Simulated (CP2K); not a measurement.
# SnNH3OF2 (SMILES [NH2][Sn]([OH])([F])[F]) at MNDO

Aim: the vertical electron affinity of SnNH3OF2 at MNDO, from 2 runs. 

The results are computed with CP2K 2026.2.

6 further runs of the same task are left out: 5 that didn't finish, 1 set aside as unsound or not needed.

**1. The system as given**

SnNH3OF2 has 8 atoms, charge 0, and is taken as a singlet. SMILES: `[NH2][Sn]([OH])([F])[F]`. Geometry: a GFN2-xTB relaxation, a rough one for these elements and not checked as a minimum. This is one conformer, not always the lowest.

Bond lengths: N1–Sn2 1.981 Å, Sn2–O3 1.888 Å, Sn2–F4 1.937 Å, Sn2–F5 1.921 Å, N1–H6 1.018 Å, N1–H7 1.017 Å, O3–H8 0.961 Å. Angles: N1–Sn2–O3 118.7°, N1–Sn2–F4 112.8°, N1–Sn2–F5 109.1°, O3–Sn2–F4 103.5°, O3–Sn2–F5 106.6°, F4–Sn2–F5 105.0°, Sn2–N1–H6 109.9°, Sn2–N1–H7 110.4°, Sn2–O3–H8 113.8°, H6–N1–H7 107.5°.

**2. Energy and forces at MNDO**

Input file mol.inp:

```
&GLOBAL
  PROJECT mol
  RUN_TYPE ENERGY_FORCE
  PRINT_LEVEL MEDIUM
&END GLOBAL
&FORCE_EVAL
  METHOD QUICKSTEP
  &DFT
    &QS
      METHOD MNDO
      EPS_DEFAULT 1.0E-10
      &SE
        &COULOMB
          CUTOFF [angstrom] 50
          RC_RANGE [angstrom] 0
        &END COULOMB
        &EXCHANGE
          CUTOFF [angstrom] 50
          RC_RANGE [angstrom] 0
        &END EXCHANGE
      &END SE
    &END QS
    &POISSON
      PERIODIC NONE
      POISSON_SOLVER ANALYTIC
    &END POISSON
    # self-consistent field
    &SCF
      SCF_GUESS ATOMIC
      EPS_SCF 1.0E-06
      MAX_SCF 50
      &OT
        MINIMIZER DIIS
        PRECONDITIONER FULL_ALL
      &END OT
      &OUTER_SCF
        EPS_SCF 1.0E-06
        MAX_SCF 10
      &END OUTER_SCF
    &END SCF
    # extra output
    &PRINT
      &MOMENTS
        PERIODIC F
        REFERENCE COM
        MAX_MOMENT 1
      &END MOMENTS
      &MO_CUBES
        NLUMO 1
        NHOMO -1
        WRITE_CUBE F
      &END MO_CUBES
      &HIRSHFELD OFF
      &END HIRSHFELD
    &END PRINT
  &END DFT
  # structure
  &SUBSYS
    # vacuum box
    &CELL
      ABC 15 16.7 14.9
      PERIODIC NONE
    &END CELL
    &COORD
      N      6.590630    10.087375     7.896750
      Sn     7.140330     8.186875     7.793960
      O      6.256600     6.925655     8.886940
      F      6.961170     7.447595     6.013060
      F      9.012250     8.050905     8.203410
      H      7.410820    10.687725     7.845470
      H      5.987750    10.325615     7.113180
      H      6.463400     6.012275     8.670030
    &END COORD
  &END SUBSYS
  # extra output
  &PRINT
    &FORCES ON
    &END FORCES
  &END PRINT
&END FORCE_EVAL
```

Command:

```sh
OMP_NUM_THREADS=1 cp2k.psmp -i mol.inp > mol.out 2>&1
```

What it wrote, shortened:

```text
CP2K| version string:                                       CP2K version 2026.2
[...]
 GLOBAL| Method name                                                        CP2K
[...]
 GLOBAL| Run type                                                   ENERGY_FORCE
[...]
                             - Atoms:                                          8
[...]
                             - Spherical basis functions:                     23
[...]
 Number of electrons:                                                         32
[...]
     1 OT DIIS     0.15E+00    0.0     0.31392703       -54.9399662135 -5.49E+01
[...]
     6 OT DIIS     0.15E+00    0.0     0.00000034       -59.7169857883 -1.17E-10
  *** SCF run converged in     6 steps ***
  Core-core repulsion energy [eV]:                           2171.56342871303377
  Core Hamiltonian energy [eV]:                             -2755.30213228462162
  Two-electron integral energy [eV]:                        -2082.48623894019465
  Electronic energy [eV]:                                   -3796.54525175471872
  Total energy [eV]:                                        -1624.98182304168517
  Atomic reference energy [eV]:                              1620.87531781718417
  Heat of formation [kcal/mol]:                               -94.69826765447692
[...]
 SE_DIPOLE| Moment [Debye]          1.20438102      -1.87011729       0.23617532
 SE_DIPOLE| Derivative [a.u.]       0.00000000       0.00000000       0.00000000
 *** WARNING in qs_scf_post_se.F:140 :: Printing of MO cube files not ***
 *** implemented for Semi-Empirical method.                           ***
 ENERGY| Total FORCE_EVAL ( QS ) energy [hartree]            -59.716985788302097
 FORCES| Atomic forces [hartree/bohr]
 FORCES|   Atom     x               y               z               |f|
 FORCES|      1 -8.00914582E-03  3.59056859E-02 -3.54587757E-03   3.69585977E-02
 FORCES|      2  4.12390167E-02 -1.49213996E-03 -4.57172031E-02   6.15868950E-02
 FORCES|      3 -1.56426423E-02 -5.19428885E-02  2.07759611E-02   5.80895558E-02
 FORCES|      4  3.92875362E-03  8.49797935E-03  1.86195743E-02   2.08408087E-02
 FORCES|      5 -1.43803479E-02 -4.05049431E-04 -4.41378062E-03   1.50479211E-02
 FORCES|      6 -1.01794049E-02 -8.82269962E-03 -1.29570739E-03   1.35328921E-02
 FORCES|      7  9.18264250E-03 -4.10148422E-03  8.52391331E-03   1.31833302E-02
 FORCES|      8 -6.13887196E-03  2.23605965E-02  7.05311986E-03   2.42369248E-02
 FORCES| Sum     4.51028104E-16  6.03683770E-16  4.71844785E-16
 FORCES| Total atomic force                                       8.89099514E-16
[...]
```

Wall time 1.2 s (1 thread of Arm Neoverse N1, shared host); peak memory 0.14 GiB.

**3. The doublet anion**

Input file molecule.inp:

```
&GLOBAL
  PROJECT_NAME molecule
  RUN_TYPE ENERGY_FORCE
  PRINT_LEVEL MEDIUM
&END GLOBAL

&FORCE_EVAL
  METHOD QS
  &DFT
    CHARGE -1
    MULTIPLICITY 2
    LSD T
    &QS
      METHOD MNDO
      EPS_DEFAULT 1.0E-10
      &SE
        &COULOMB
          CUTOFF [angstrom] 50
          RC_RANGE [angstrom] 0
        &END COULOMB
        &EXCHANGE
          CUTOFF [angstrom] 50
          RC_RANGE [angstrom] 0
        &END EXCHANGE
      &END SE
    &END QS
    &POISSON
      PERIODIC NONE
      POISSON_SOLVER ANALYTIC
    &END POISSON
    &SCF
      SCF_GUESS ATOMIC
      EPS_SCF 1.0E-06
      MAX_SCF 50
      &OT
        MINIMIZER DIIS
        PRECONDITIONER FULL_SINGLE_INVERSE
      &END OT
      &OUTER_SCF
        EPS_SCF 1.0E-06
        MAX_SCF 5
      &END OUTER_SCF
    &END SCF
    &PRINT
      &MOMENTS
        PERIODIC F
        REFERENCE COM
        MAX_MOMENT 1
      &END MOMENTS
      &MO_CUBES
        NLUMO 1
        NHOMO -1
        WRITE_CUBE F
      &END MO_CUBES
      &HIRSHFELD OFF
      &END HIRSHFELD
    &END PRINT
  &END DFT
  &SUBSYS
    &CELL
      ABC 15 16.7 14.9
      PERIODIC NONE
    &END CELL
    &COORD
      N      6.590630    10.087375     7.896750
      Sn     7.140330     8.186875     7.793960
      O      6.256600     6.925655     8.886940
      F      6.961170     7.447595     6.013060
      F      9.012250     8.050905     8.203410
      H      7.410820    10.687725     7.845470
      H      5.987750    10.325615     7.113180
      H      6.463400     6.012275     8.670030
    &END COORD
  &END SUBSYS
  &PRINT
    &FORCES ON
    &END FORCES
  &END PRINT
&END FORCE_EVAL
```

Command:

```sh
OMP_NUM_THREADS=1 cp2k.psmp -i molecule.inp > molecule.out 2>&1
```

What it wrote, shortened:

```text
CP2K| version string:                                       CP2K version 2026.2
[...]
 GLOBAL| Method name                                                        CP2K
[...]
 GLOBAL| Run type                                                   ENERGY_FORCE
[...]
                             - Atoms:                                          8
[...]
                             - Spherical basis functions:                     23
[...]
 Number of electrons:                                                         17
[...]
     1 OT DIIS     0.80E-01    0.0     0.13801964       -55.2161377646 -5.52E+01
[...]
    22 OT DIIS     0.80E-01    0.0     0.00000100       -59.8225861848 -2.22E-09
  *** SCF run converged in    22 steps ***
  Core-core repulsion energy [eV]:                           2171.56342871303377
  Core Hamiltonian energy [eV]:                             -2810.22179713608466
  Two-electron integral energy [eV]:                        -1978.39397508644061
  Electronic energy [eV]:                                   -3799.41878467930474
  Total energy [eV]:                                        -1627.85535596627142
  Atomic reference energy [eV]:                              1620.87531781718417
  Heat of formation [kcal/mol]:                              -160.96351635861686
[...]
 *** WARNING in qs_scf_post_se.F:140 :: Printing of MO cube files not ***
 *** implemented for Semi-Empirical method.                           ***
 ENERGY| Total FORCE_EVAL ( QS ) energy [hartree]            -59.822586185041033
 FORCES| Atomic forces [hartree/bohr]
 FORCES|   Atom     x               y               z               |f|
 FORCES|      1 -1.21339441E-02  5.12980852E-02 -1.25352892E-03   5.27285262E-02
 FORCES|      2  2.60370602E-02  1.24951529E-02 -3.41726236E-02   4.47417652E-02
 FORCES|      3 -1.74779285E-02 -7.25653565E-02  2.61231996E-02   7.90798995E-02
 FORCES|      4  4.76411907E-03 -5.22148351E-03 -2.73062630E-03   7.57740329E-03
 FORCES|      5  9.11626746E-03 -7.49582613E-03 -1.08339330E-03   1.18518979E-02
 FORCES|      6 -1.31520166E-02 -4.04098264E-03 -4.44659217E-03   1.44595043E-02
 FORCES|      7  1.12458203E-02  1.70243656E-03  7.92377392E-03   1.38619247E-02
 FORCES|      8 -8.39937780E-03  2.38279742E-02  9.63979075E-03   2.70415877E-02
 FORCES| Sum    -7.42461648E-16  3.46944695E-16  8.43075609E-16
 FORCES| Total atomic force                                       1.17575355E-15
[...]
```

Run time: 2.2 s. Hardware: 1 thread of Arm Neoverse N1, shared host; peak memory 0.14 GiB.

**4. Summary of results**

Level: MNDO.

| quantity | value |
| --- | --- |
| singlet SnNH3OF2: total energy | -59.71699 Eh |
| singlet SnNH3OF2: dipole moment | 2.24 D |
| singlet SnNH3OF2: heat of formation at this unrelaxed shape | -94.7 kcal/mol |
| singlet SnNH3OF2: largest force on an atom | 3.167 eV/Å |
| doublet anion: total energy | -59.82259 Eh |
| doublet anion: heat of formation at this unrelaxed shape | -161.0 kcal/mol |
| doublet anion: largest force on an atom | 4.066 eV/Å |
| vertical electron affinity (to the doublet anion) | 2.874 eV |

**Reading.** At fixed nuclei the extra electron is bound by 2.87 eV (66 kcal/mol). The largest force (singlet SnNH3OF2) is 3.17 eV/Å: the shape isn't a stationary point for this species at this level. A minimal valence basis can't be trusted even for the sign of an electron affinity.
